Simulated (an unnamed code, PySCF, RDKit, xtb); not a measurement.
# Which structure has the formula InSiHBrOF?

Only the formula InSiHBrOF is given. Aim: find the structure of lowest free energy at 298.15 K, then its properties.

Plan: many cheap relaxations first (GFN2-xTB), then density-functional screening, relaxation at PBE0-D3(BJ)/def2-SVP, vibrations and a final energy. The numbers are computed, not measured.

5 further runs of the same task are left out: 2 for a known fault of the program, 3 set aside as unsound or not needed.

### 1 Possible bonding patterns

A program enumerates the bonding patterns with one Lewis structure each (two rings at most, one unusual centre or charged pair), with their diastereomers. O–O, O–halogen and N–halogen bonds and N–N–N chains are not drawn. 

c078 F[Si@H](Br)[O][In]; c130 [OH][In]([Br])[Si]F; c135 O=[Si@-](F)(Br)[InH+]; c181 [OH][In]([Br])[Si]F (triplet); c212 O=[Si](Br)[InH][F]; c286 [F][In]1[O][Si@@H]1Br; c347 [F][InH][O][Si]Br; c348 F[Si-]1[OH+][In]1[Br]; c352 O=[Si@H-](Br)[In+][F]; c372 [OH][In]([F])[Si]Br; c404 O[Si@](F)(Br)[In]; c427 [OH][In+][Si-](F)Br; c439 [OH][In]([F])[Si]Br (triplet); c498 O=[Si](F)[InH][Br]; c524 F[Si@H](Br)[O][In] (triplet); c534 F[Si][O][InH][Br] (triplet); c595 [F][In]([Br])[O][SiH]; c635 O[Si][In]([F])[Br]; c648 O[Si-](F)[In+][Br]; c652 F[Si@]1(Br)[O][InH]1; c694 O=[SiH][In]([F])[Br]; c743 O=[Si@H-](F)[In+][Br]; c786 O[Si@](F)(Br)[In] (triplet); c791 F[Si@@H]1[O][In]1[Br]; c807 [O-][In+][Si@H](F)Br; c822 O[Si-](Br)[In+][F]; c861 [F][In@@H-]1[O][Si+]1Br; c863 [F][In@-]1([Br])[O][SiH+]1; c909 O=[Si+][In@H-]([F])[Br]; c912 [F][InH][O][Si]Br (triplet); c917 [F][In]([Br])[O][SiH] (triplet); c932 F[Si][O][InH][Br]; c940 F[Si+]1[O][In@@H-]1[Br]; c973 [F][In]1[OH+][Si-]1Br.

Candidates are built by distance geometry, with a force field where one applies, in up to four conformers (letters a to d). 10 starts with atoms placed at random are added, to find patterns that the rules miss.

### 2 First filter: tight binding

All 51 starts are relaxed the same way. One of them, c286a (enumerated, embedded by distance geometry and UFF), in full:

Contents of start.xyz:

```xyz
6
c286a
Br     2.802266    -0.773955    -0.500350
F      0.078948     1.574570    -1.427107
In    -1.219188     0.057462    -1.651807
O     -0.241478    -0.036798     0.199822
Si     0.693847    -0.372079    -1.192876
H      0.185697    -1.515665    -1.912932
```

On the command line:

```console
$ xtb start.xyz --gfn 2 --opt
```

Output (excerpt; [...] marks lines left out):

```text
* xtb version 6.7.1
[...]
          :  # basis functions                  39          :
[...]
          :  # electrons                        28          :
[...]
          :  Hamiltonian                  GFN2-xTB          :
[...]
          :  net charge                          0          :
          :  unpaired electrons                  0          :
[...]
   *** convergence criteria satisfied after 18 iterations ***
[...]
   *** GEOMETRY OPTIMIZATION CONVERGED AFTER 29 ITERATIONS ***
[...]
   *** convergence criteria satisfied after 3 iterations ***
[...]
         ::                     SUMMARY                     ::
         :::::::::::::::::::::::::::::::::::::::::::::::::::::
         :: total energy             -16.599505342086 Eh    ::
         :: gradient norm              0.000445741268 Eh/a0 ::
         :: HOMO-LUMO gap              5.455990261755 eV    ::
         ::.................................................::
         :: SCC energy               -16.650203199275 Eh    ::
         :: -> isotropic ES            0.082750746203 Eh    ::
         :: -> anisotropic ES         -0.007472627450 Eh    ::
         :: -> anisotropic XC         -0.024535751412 Eh    ::
         :: -> dispersion             -0.005655026232 Eh    ::
         :: repulsion energy           0.050697857189 Eh    ::
         :: add. restraining           0.000000000000 Eh    ::
         :: total charge              -0.000000000000 e     ::
         :::::::::::::::::::::::::::::::::::::::::::::::::::::
[...]
        14        2.0000           -0.4061544             -11.0520 (HOMO)
        15                         -0.2056504              -5.5960 (LUMO)
[...]
     #   Z          covCN         q      C6AA      α(0)
     1  35          0.831    -0.220   190.919    22.278
     2   9          0.809    -0.344    12.828     4.231
     3  49          1.212     0.552   466.007    55.240
     4   8          1.461    -0.547    24.133     6.621
     5  14          3.645     0.636    94.302    18.621
     6   1          0.924    -0.077     4.833     3.438
[...]
     #   Z sym  total        # sym  WBO       # sym  WBO       # sym  WBO
 ---------------------------------------------------------------------------
     1  35      1.167 --     5      1.034
     2   9      1.110 --     5      0.810     3      0.195
     3  49      0.802 --     4      0.572     2      0.195
     4   8      2.197 --     5      1.493     3      0.572
     5  14      4.222 --     4      1.493     1      1.034     6      0.861
                             2      0.810
     6   1      0.994 --     5      0.861
 ---------------------------------------------------------------------------
[...]
molecular dipole:
                 x           y           z       tot (Debye)
 q only:       -1.870       0.997       0.237
   full:       -3.052       0.765      -0.694       8.190
molecular quadrupole (traceless):
[...]
          | TOTAL ENERGY              -16.599505342086 Eh   |
          | GRADIENT NORM               0.000445741268 Eh/α |
          | HOMO-LUMO GAP               5.455990261755 eV   |
           -------------------------------------------------
[...]
```

### 3 What the search left

49 of the 51 relaxations converged; 23 ended on a minimum already found. 26 distinct structures remain, the lowest 22 here:

```tsv
label	start	SMILES after	spin	energy (kcal/mol)	note
c426	random and drawn	[F][SiH]1[O][In][Br]1 ‡	singlet	0.0	
c807a	drawn	[F][SiH]([Br])[O][In] ‡	singlet	4.8	bonds changed
c212a	drawn and random	[F][SiH]([Br])[O][In] ‡	singlet	4.8	bonds changed
c427a	drawn	[OH][Si]([F])[In][Br] ‡	singlet	27.9	bonds changed
c648a	drawn	[OH][Si]([F])[In][Br] ‡	singlet	27.9	
c372a	drawn and random	[Br][In].[OH][Si][F] ‡	singlet	28.3	loosely bound
c822a	drawn	[OH][Si]([F])[In][Br] ‡	singlet	29.4	bonds changed
c406	random	[OH][Si]([F])[In][Br] ‡	singlet	29.4	
c709	random	[OH][Si]([F])[In][Br] ‡	singlet	30.1	
c404a	drawn and random	[OH][Si]([Br])[In][F] ‡	singlet	38.0	bonds changed
c932a	drawn	[BrH].[F][Si][O][In] ‡	singlet	53.8	loosely bound
c863a	drawn	O=[SiH][In]([F])[Br]	singlet	55.4	bonds changed
c347a	drawn	[F][InH]1([Br])[O][Si]1 ‡	singlet	59.1	bonds changed
c909a	drawn	[O][Si][InH]([F])[Br] ‡	singlet	70.8	
c940a	drawn	[F][Si]1[O][InH]1[Br] ‡	singlet	71.8	
c917b	drawn	F[SiH][O][In][Br]	triplet	81.4	bonds changed
c524a	drawn	[F][SiH]1[O][In]1[Br] ‡	triplet	82.0	bonds changed
c861a	drawn	[F][InH]1[O][Si]1[Br] ‡	singlet	91.7	
c534b	drawn	[F][Si]1[O][InH][Br]1 ‡	triplet	98.5	bonds changed
c439b	drawn	O[Si][In]([F])[Br]	triplet	99.5	bonds changed
c786b	drawn	[OH][Si]([F])[In][Br] ‡	triplet	100.3	bonds changed
c439a	drawn	[F][In][Br].[OH][Si] ‡	triplet	100.8	loosely bound
```

‡ marks the bonded skeleton alone, with all bonds drawn single: no Lewis structure was assigned that passes a check against the bond lengths.

GFN2-xTB has no spin polarisation, so it can't rank spin states and is rough for open shells.

### 4 Second filter: single points

A choice of the minima (the low ones first, few conformers of a pattern, up to a cap) and the lowest that fell apart get a single point at r2SCAN-D4/def2-SVP on the tight-binding geometry, and one at HF/STO-3G for comparison. The lowest singlets are also tried as triplets at the same geometry (label ending in t). Within 30 kcal/mol but not screened, among others: c822a, c406. The first, c426:

Contents of input.yaml:

```yaml
crystal:
  periodic: [false, false, false]
  atoms:
    - {symbol: Br, position_ang: [0.378282, 1.092985, 0.285882]}
    - {symbol: F, position_ang: [1.255644, -1.314392, -1.374603]}
    - {symbol: In, position_ang: [-2.126449, 0.989520, -1.239086]}
    - {symbol: O, position_ang: [-1.348046, -1.173430, -0.894250]}
    - {symbol: Si, position_ang: [0.076781, -1.169651, -0.299608]}
    - {symbol: H, position_ang: [0.452817, -1.886311, 0.885305]}
basis:
  gaussian:
    orbitals: def2-SVP
hamiltonian:
  xc: {name: r2SCAN}
  dispersion: d4
scf:
  lower_state_search: off
```

On the command line:

```console
$ dft run input.yaml --threads 2 --pin off --max-ram 4350MiB --events-out events.jsonl --progress --plain --runs-dir runs
```

Output (excerpt; [...] marks lines left out):

```text
Warning: RAYON_NUM_THREADS=2 ignored (pool sized by the plan → 2); use --threads N
Functional definition: r2SCAN
  name "r2SCAN"
[...]
1206 factors; their error is unknown
[...]
mean field -87867.49068096 eV, -3229.0707238010 hartree, gradient 4.4e-6 eV, S^2 0.000000; 0 other end points of the search recorded, 0 dependent functions left out
reference -87867.49069220 eV, -3229.0707242141 hartree; 44, 44 occupied and 65, 65 virtual orbitals, 1206 factors
Total energy: -87867.53638875 eV, -3229.0724035313 hartree
Checks for a lower state left out: stability, starts, cluster_reference, orbital_swaps, neighbouring_geometries, increment
```

It took 2.6 s on 2 threads of Arm Neoverse V2, shared host.

Relative energies in kcal/mol, each column from its lowest structure that stays in one piece:

```tsv
label	SMILES	spin	GFN2-xTB	HF/STO-3G	r2SCAN-D4/def2-SVP
c212a	[F][SiH]([Br])[O][In] ‡	singlet	4.8	0.0	0.0
c807a	[F][SiH]([Br])[O][In] ‡	singlet	4.8	0.0	0.0
c426	[F][SiH]1[O][In][Br]1 ‡	singlet	0.0	5.2	0.3
c372a	[Br][In].[OH][Si][F] ‡	singlet	28.3	15.3	31.5
c427a	[OH][Si]([F])[In][Br] ‡	singlet	27.9	13.2	33.0
c648a	[OH][Si]([F])[In][Br] ‡	singlet	27.9	13.4	33.3
c426t	[F][SiH]1[O][In][Br]1 ‡	triplet	–	–	81.0
c212at	[F][SiH]([Br])[O][In] ‡	triplet	–	–	84.2
```

‡ marks the bonded skeleton alone, with all bonds drawn single: no Lewis structure was assigned that passes a check against the bond lengths.

### 5 A second chance for lost patterns

Some ordinary bonding patterns rearranged or fell apart under GFN2-xTB. Their starts are relaxed at r2SCAN-D4/def2-SVP instead (label ending in r). The first, c212ar:

Contents of input.yaml:

```yaml
crystal:
  periodic: [false, false, false]
  atoms:
    - {symbol: Br, position_ang: [-2.802206, 0.214346, -0.631645]}
    - {symbol: F, position_ang: [0.691216, 0.207298, 0.703722]}
    - {symbol: In, position_ang: [0.729392, -0.048227, 0.212801]}
    - {symbol: O, position_ang: [-1.288136, -2.552007, 0.413830]}
    - {symbol: Si, position_ang: [-1.040673, -1.092567, -0.075379]}
    - {symbol: H, position_ang: [0.709185, -0.016225, -0.115804]}
basis:
  gaussian: {orbitals: def2-SVP}
hamiltonian: {xc: {name: r2SCAN}, dispersion: d4}
scf: {lower_state_search: "off"}
relax: {f_tol: 0.01}
```

On the command line:

```console
$ dft run input.yaml --threads 2 --pin off --max-ram 4350MiB --events-out events.jsonl --progress --plain --runs-dir runs
```

Output (excerpt; [...] marks lines left out):

```text
Warning: RAYON_NUM_THREADS=2 ignored (pool sized by the plan → 2); use --threads N
[...]
Functional definition: r2SCAN
  name "r2SCAN"
[...]
1206 factors; their error is unknown
[...]
mean field -86763.25659935 eV, -3188.4908697787 hartree, gradient 3.2e-6 eV, S^2 0.000000; 0 other end points of the search recorded, 0 dependent functions left out
[...]
reference -86763.25660941 eV, -3188.4908701482 hartree; 44, 44 occupied and 65, 65 virtual orbitals, 1206 factors
relax step   1: F+E_penalty+E_count = -86763.42664984 eV  Δ(F+E_penalty+E_count) = +0.000e0 eV  max|allowed force component| = 3.657e3 eV/Å  Δτ_max = 0.0000 Å  (48 SCF iters, accepted)
[...]
relax step   8: F+E_penalty+E_count = -87857.30476794 eV  Δ(F+E_penalty+E_count) = -9.345e0 eV  max|allowed force component| = 1.613e1 eV/Å  Δτ_max = 0.1932 Å  (38 SCF iters, accepted)
[...]
relax step  31: F+E_penalty+E_count = -87863.95287127 eV  Δ(F+E_penalty+E_count) = -9.096e-6 eV  max|allowed force component| = 4.830e-3 eV/Å  Δτ_max = 0.0026 Å  (14 SCF iters, accepted)
Total energy: -87863.95288624 eV, -3228.9407122431 hartree
Atom 0 at    -3.320927    -0.180430     0.073806 Å, force     0.000895    -0.000784     0.000077 eV/Å
Atom 1 at     0.980463     0.491537     1.904381 Å, force    -0.000063    -0.000132     0.000346 eV/Å
Atom 2 at     0.608204     0.058585     0.023328 Å, force     0.001641     0.001232    -0.001429 eV/Å
Atom 3 at    -1.498709    -2.961483    -0.300282 Å, force     0.001961     0.000336    -0.000392 eV/Å
Atom 4 at    -1.489202    -1.435506    -0.104476 Å, force    -0.004830     0.000086     0.000853 eV/Å
Atom 5 at     1.718950     0.739915    -1.089232 Å, force     0.000397    -0.000738     0.000545 eV/Å
Dipole moment:     0.176861     0.516016    -0.453079 e Å
Checks for a lower state left out: stability, starts, cluster_reference, orbital_swaps, neighbouring_geometries, increment
```

Wall time 89 s (2 threads of Arm Neoverse V2, shared host).

Energies at r2SCAN-D4/def2-SVP after that relaxation, from the lowest structure of the screen (which was not relaxed at this level):

```tsv
label	SMILES	spin	energy (kcal/mol)
c212ar	O=[Si](Br)[InH][F]	singlet	82.9
c498ar	O=[Si](F)[InH][Br]	singlet	59.0
c791ar	[F][SiH]([In])[O][Br] ‡	singlet	102.4
```

‡ marks the bonded skeleton alone, with all bonds drawn single: no Lewis structure was assigned that passes a check against the bond lengths.

### 6 Refinement at PBE0-D3(BJ)/def2-SVP

3 candidates are relaxed at PBE0-D3(BJ)/def2-SVP (chosen among the lowest in one piece). The first, c212a:

Contents of input.yaml:

```yaml
crystal:
  periodic: [false, false, false]
  atoms:
    - symbol: Br
      position_ang: [-2.735409, 0.167572, 0.037501]
    - symbol: F
      position_ang: [0.247120, 0.663475, 0.176399]
    - symbol: In
      position_ang: [1.000837, -1.207229, 2.127151]
    - symbol: O
      position_ang: [-0.311932, -1.798572, 0.436350]
    - symbol: Si
      position_ang: [-0.719116, -0.566478, -0.426056]
    - symbol: H
      position_ang: [-0.482722, -0.546150, -1.843819]
basis:
  gaussian: {orbitals: def2-SVP}
hamiltonian: {xc: pbe0, dispersion: d3bj}
scf: {lower_state_search: off}
relax: {f_tol: 0.003}
```

On the command line:

```console
$ dft run input.yaml --threads 2 --pin off --max-ram 4350MiB --events-out events.jsonl --progress --plain --runs-dir runs
```

Output (excerpt; [...] marks lines left out):

```text
Warning: RAYON_NUM_THREADS=2 ignored (pool sized by the plan → 2); use --threads N
[...]
Functional definition: PBE0
  name "PBE0"
[...]
1193 factors; integrals over basis functions are off by at most 5.8e-4 eV
[...]
mean field -87852.37282251 eV, -3228.5151527503 hartree, gradient 3.1e-6 eV, S^2 0.000000; 0 other end points of the search recorded, 0 dependent functions left out
[...]
reference -87852.37285252 eV, -3228.5151538529 hartree; 44, 44 occupied and 65, 65 virtual orbitals, 1193 factors
relax step   1: F+E_penalty+E_count = -87852.54655355 eV  Δ(F+E_penalty+E_count) = +0.000e0 eV  max|allowed force component| = 1.746e0 eV/Å  Δτ_max = 0.0000 Å  (15 SCF iters, accepted)
[...]
relax step   7: F+E_penalty+E_count = -87852.74299543 eV  Δ(F+E_penalty+E_count) = -1.483e-2 eV  max|allowed force component| = 1.957e-1 eV/Å  Δτ_max = 0.1607 Å  (20 SCF iters, accepted)
[...]
relax step  27: F+E_penalty+E_count = -87852.80014980 eV  Δ(F+E_penalty+E_count) = -4.969e-6 eV  max|allowed force component| = 1.110e-3 eV/Å  Δτ_max = 0.0016 Å  (14 SCF iters, accepted)
Total energy: -87852.80017880 eV, -3228.5308578042 hartree
Atom 0 at    -2.487014    -0.288223     0.542304 Å, force     0.001094    -0.000193     0.000092 eV/Å
Atom 1 at    -0.009376     1.254530    -0.501704 Å, force    -0.000684    -0.000385    -0.001110 eV/Å
Atom 2 at     0.086917    -2.014616     2.344857 Å, force    -0.000748    -0.000060    -0.000344 eV/Å
Atom 3 at     0.517407    -1.204689     0.437370 Å, force     0.000540    -0.000289     0.000470 eV/Å
Atom 4 at    -0.452659    -0.300126    -0.458721 Å, force    -0.000292    -0.000074    -0.000121 eV/Å
Atom 5 at    -0.656498    -0.734257    -1.856580 Å, force     0.000090     0.001000     0.001012 eV/Å
Dipole moment:     0.148816    -0.549717     0.474047 e Å
Checks for a lower state left out: stability, starts, cluster_reference, orbital_swaps, neighbouring_geometries, increment
```

Wall time 69 s (2 threads of Arm Neoverse V2, shared host).

Energy change by step (eV): 0.0000, -0.0904, -0.1257, -0.1441, -0.1639, -0.1816, -0.1964, -0.1831, -0.2032, -0.2085, -0.2110, -0.2138, -0.2157, -0.2187, -0.2232, -0.2257, -0.2316, -0.2374, -0.2473, -0.2492, -0.2485, -0.2527, -0.2528, -0.2535, -0.2536, -0.2536, -0.2536.

After the run. Bond lengths: In3–O4 2.117 Å, Br1–Si5 2.267 Å, F2–Si5 1.617 Å, O4–Si5 1.601 Å, Si5–H6 1.478 Å. Angles: In3–O4–Si5 126.7°, Br1–Si5–F2 104.6°, Br1–Si5–O4 107.4°, F2–Si5–O4 113.1°, Br1–Si5–H6 107.2°, F2–Si5–H6 107.2°, O4–Si5–H6 116.6°.

### 7 The relaxed candidates

```tsv
label	spin	r2SCAN-D4/def2-SVP (kcal/mol)	PBE0-D3(BJ)/def2-SVP, relaxed (kcal/mol)	time	note
c426	singlet	0.3	0.0	29 s	same minimum as c212a
c807a	singlet	0.0	0.0	71 s	same minimum as c212a
c212a	singlet	0.0	0.0	69 s
```

c426: Bond lengths: In3–O4 2.117 Å, Br1–Si5 2.268 Å, F2–Si5 1.617 Å, O4–Si5 1.601 Å, Si5–H6 1.478 Å. Angles: In3–O4–Si5 126.6°, Br1–Si5–F2 104.6°, Br1–Si5–O4 107.4°, F2–Si5–O4 113.1°, Br1–Si5–H6 107.2°, F2–Si5–H6 107.1°, O4–Si5–H6 116.6°.

c807a: Bond lengths: In3–O4 2.117 Å, Br1–Si5 2.267 Å, F2–Si5 1.617 Å, O4–Si5 1.601 Å, Si5–H6 1.478 Å. Angles: In3–O4–Si5 126.6°, Br1–Si5–F2 104.6°, Br1–Si5–O4 107.4°, F2–Si5–O4 113.1°, Br1–Si5–H6 107.2°, F2–Si5–H6 107.1°, O4–Si5–H6 116.6°.

c212a: Bond lengths: In3–O4 2.117 Å, Br1–Si5 2.267 Å, F2–Si5 1.617 Å, O4–Si5 1.601 Å, Si5–H6 1.478 Å. Angles: In3–O4–Si5 126.7°, Br1–Si5–F2 104.6°, Br1–Si5–O4 107.4°, F2–Si5–O4 113.1°, Br1–Si5–H6 107.2°, F2–Si5–H6 107.2°, O4–Si5–H6 116.6°.

### 8 Harmonic analysis of the finalists

The lowest few in one piece go on as finalists. Harmonic vibrations at PBE0-D3(BJ)/def2-SVP test each finalist and give the zero-point energy and the thermal terms. The first, c212a:

Contents of input.yaml:

```yaml
crystal:
  periodic: [false, false, false]
  atoms:
    - {symbol: Br, position_ang: [-2.487014, -0.288223, 0.542304]}
    - {symbol: F, position_ang: [-0.009376, 1.254530, -0.501704]}
    - {symbol: In, position_ang: [0.086917, -2.014616, 2.344857]}
    - {symbol: O, position_ang: [0.517407, -1.204689, 0.437370]}
    - {symbol: Si, position_ang: [-0.452659, -0.300126, -0.458721]}
    - {symbol: H, position_ang: [-0.656498, -0.734257, -1.856580]}
basis:
  gaussian: {orbitals: def2-SVP}
hamiltonian: {xc: pbe0, dispersion: d3bj}
scf: {lower_state_search: off}
phonons: {}
```

On the command line:

```console
$ dft run input.yaml --threads 2 --pin off --max-ram 4350MiB --events-out events.jsonl --progress --plain --runs-dir runs
```

Output (excerpt; [...] marks lines left out):

```text
Warning: RAYON_NUM_THREADS=2 ignored (pool sized by the plan → 2); use --threads N
Functional definition: PBE0
  name "PBE0"
[...]
1197 factors; integrals over basis functions are off by at most 4.0e-4 eV
[...]
mean field -87852.61783500 eV, -3228.5241567930 hartree, gradient 4.7e-6 eV, S^2 0.000000; 0 other end points of the search recorded, 0 dependent functions left out
[...]
reference -87852.61786385 eV, -3228.5241578533 hartree; 44, 44 occupied and 65, 65 virtual orbitals, 1197 factors
[...]
1197 factors; integrals over basis functions are off by at most 4.0e-4 eV
mean field -87852.61779501 eV, -3228.5241553234 hartree, gradient 1.4e-6 eV, S^2 0.000000; 0 other end points of the search recorded, 0 dependent functions left out
[...]
reference -87852.61782386 eV, -3228.5241563837 hartree; 44, 44 occupied and 65, 65 virtual orbitals, 1197 factors
[...]
reference -87852.61782319 eV, -3228.5241563592 hartree; 44, 44 occupied and 65, 65 virtual orbitals, 1197 factors
Total energy: -87852.80018457 eV, -3228.5308580161 hartree
Atom 0 at    -2.487014    -0.288223     0.542304 Å, force     0.001142    -0.000211     0.000042 eV/Å
Atom 1 at    -0.009376     1.254530    -0.501704 Å, force    -0.000722    -0.000300    -0.001054 eV/Å
Atom 2 at     0.086917    -2.014616     2.344857 Å, force    -0.000741     0.000038    -0.000282 eV/Å
Atom 3 at     0.517407    -1.204689     0.437370 Å, force     0.000518    -0.000456     0.000388 eV/Å
Atom 4 at    -0.452659    -0.300126    -0.458721 Å, force    -0.000264    -0.000104    -0.000105 eV/Å
Atom 5 at    -0.656498    -0.734257    -1.856580 Å, force     0.000067     0.001032     0.001011 eV/Å
Dipole moment:     0.148818    -0.549719     0.474047 e Å
Vibrations: 27.82 55.36 201.97 218.52 343.50 396.83 466.34 797.53 844.05 893.70 1051.40 2314.25 cm⁻¹, zero-point energy 0.471839 eV
Checks for a lower state left out: stability, starts, cluster_reference, orbital_swaps, neighbouring_geometries, increment
```

Wall time 74 s (2 threads of Arm Neoverse V2, shared host).

### 9 Zero-point energy and free-energy terms

At 298.15 K and 1 atm, ideal gas, rigid rotor and harmonic oscillator:

```tsv
label	SMILES	spin	point group	lowest mode (cm⁻¹)	zero-point (kcal/mol)	G − E (kcal/mol)
c212a	F[Si@H](Br)[O][In]	singlet	C1	28	10.9	-11.9
```

Chiral structures get −RT ln 2 for their mirror image.

### 10 The final energy

Single points at CCSD(T)/def2-SVP + MP2/def2-TZVPP - MP2/def2-SVP on the refined geometries decide the order.

c212a, CCSD(T)/def2-SVP:

input.yaml: that of step 8 with these lines changed.

```diff
@@ -11,4 +11,2 @@
   gaussian: {orbitals: def2-SVP}
-hamiltonian: {xc: pbe0, dispersion: d3bj}
-scf: {lower_state_search: off}
-phonons: {}
+correlation: {method: ccsd_t, frozen_orbitals: {O: 1, H: 0, Br: 9, Si: 5, F: 1, In: 4}}
```

On the command line:

```console
$ dft run input.yaml --threads 2 --pin off --max-ram 4350MiB --events-out events.jsonl --progress --plain --runs-dir runs
```

Output (excerpt; [...] marks lines left out):

```text
Warning: RAYON_NUM_THREADS=2 ignored (pool sized by the plan → 2); use --threads N
Functional definition: HF
  name "HF"
[...]
1115 factors; integrals over basis functions are off by at most 1.0e-3 eV
[...]
mean field -87759.77471903 eV, -3225.1122352124 hartree, gradient 9.9e-7 eV, S^2 0.000000; 0 other end points of the search recorded, 0 dependent functions left out
20 core orbitals not correlated: weight in the atoms' cores, before any rotation towards them, 1.000 or more for the frozen orbitals, at most 0.000 for the correlated occupied ones
reference -87759.77471903 eV, -3225.1122352124 hartree; 24, 24 occupied and 65, 65 virtual orbitals, 1115 factors
second order -20.55879385 eV of doubles, -0.00000000 eV of singles
cycle   1  -20.46567975 eV  change    9.3e-2 eV  update   1.2e-1
[...]
cycle  10  -21.11207084 eV  change   -2.4e-5 eV  update   1.3e-5
perturbative correction -0.49773070 eV, -0.0182912659 hartree
Total energy: -87781.38452057 eV, -3225.9063807713 hartree
```

It took 14 s on 2 threads of Arm Neoverse V2, shared host.

(Continued in part 2 of 2.)
